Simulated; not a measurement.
# KZn3: a trial structure relaxed

Aim: relax KZn3 from this start, ReO3 type (Pm-3m, No. 221), and see where it ends.

Computed with an electronic-structure code (DFT PBE, scalar-relativistic, plane waves, PAW, unless a step's input says otherwise).

1 further run of the same task is left out (it didn't finish).

### 1 Starting point

The structure is cubic, space group Pm-3m (No. 221). Conventional cell: a = 4.636 Å, b = 4.636 Å, c = 4.636 Å, α = 90.00°, β = 90.00°, γ = 90.00°. Around K (site symmetry m-3m) lie 6 Zn at 2.32 Å. Zn (site symmetry 4/mmm) has 2 K at 2.32 Å as nearest neighbours.

Structure file:

```xyz
4
Lattice="4.6357 0.0000 0.0000 0.0000 4.6357 0.0000 0.0000 0.0000 4.6357" Properties=species:S:1:pos:R:3 pbc="T T T"
K     0.0000    0.0000    0.0000
Zn    2.3179    0.0000    0.0000
Zn    0.0000    2.3179    0.0000
Zn    0.0000    0.0000    2.3179
```

### 2 Quick check of gap, pressure and forces

Input file input.yaml:

```yaml
crystal:
  lattice:
    - [4.6357441766, 0.0, 0.0]
    - [0.0, 4.6357441766, 0.0]
    - [0.0, 0.0, 4.6357441766]
  atoms:
    - { symbol: K, position: [0.0, 0.0, 0.0] }
    - { symbol: Zn, position: [0.5, 0.0, 0.0] }
    - { symbol: Zn, position: [0.0, 0.5, 0.0] }
    - { symbol: Zn, position: [0.0, 0.0, 0.5] }
basis:
  ecutwfc: 420
kpoints:
  mp_grid: { grid: [4, 4, 4] }
hamiltonian:
  xc: pbe
scf:
  occupations: { method: gaussian, width: 0.1 }
  lower_state_search: "off"
output:
  forces: true
  stress: true
  eigenvalues: true
```

Started as:

```
> dft run input.yaml --threads 1 --pin off --max-ram 2560MiB --backend cpu --events-out ev --progress --plain --runs-dir out
```

What it wrote, shortened:

```text
Warning: RAYON_NUM_THREADS=1 ignored (pool sized by the plan → 1); use --threads N
[...]
Pseudopotentials: kind: paw
Pseudopotential: K, paw, valence charge 9, recommended cutoff 420 eV (normal), K.paw
Pseudopotential: Zn, paw, valence charge 12, recommended cutoff 420 eV (normal), Zn.paw
Functional definition: PBE
[...]
Crystal: 4 atoms, lattice volume = 99.623 Å³
Basis set: ecut = 420 eV, 1935 PW (Γ), exchange–correlation on 64×64×64 points (8 copies of the dense FFT grid, shifted against one another)
Bands: 27, of which v1, the nominal top of the filled ones, is band 23 counted from 1 (22 counted from 0)
Symmetry: 48 space group operations
Space group: Pm-3m (ITA 221), of the structure as read, at distance tolerance 4.6e-5 Å
[...]
SCF converged after 8 iterations
Free energy (F): -11485.818053 eV
[...]
E sigma→0 (E₀):  -11485.809773 eV
Entropy (-TS):   -0.016560 eV (-4.140 meV/atom)
Fermi energy:    5.812136 eV
[...]
--- Forces (eV/Å), atoms counted from 1 ---
  atom   1  K     -0.00000000     0.00000000    -0.00000000
  atom   2  Zn    -0.00000000    -0.00000000     0.00000000
  atom   3  Zn     0.00000000    -0.00000000    -0.00000000
  atom   4  Zn     0.00000000    -0.00000000     0.00000000
[...]
--- Stress (GPa, compression-positive) ---
       22.382450      -0.000000       0.000000
        0.000000      22.382450       0.000000
        0.000000       0.000000      22.382450
  P = ⅓ Tr σ = 22.3824 GPa (223.824 kbar)
--- Band table (eV; the first three rows and the last of 10) ---
[... band rows left out ...]
[...]
```

Run time: 1.1 s. Hardware: 1 thread of Intel Xeon 6975P-C (Granite Rapids), shared host; peak memory 0.39 GiB.

From the probe: pressure 22.4 GPa, largest force 0.00 eV/Å, gap on this mesh none (metal). With stress or forces this large, a rough relaxation on a coarse mesh goes ahead of the careful one.

(Part 1 of 3 ends here.)
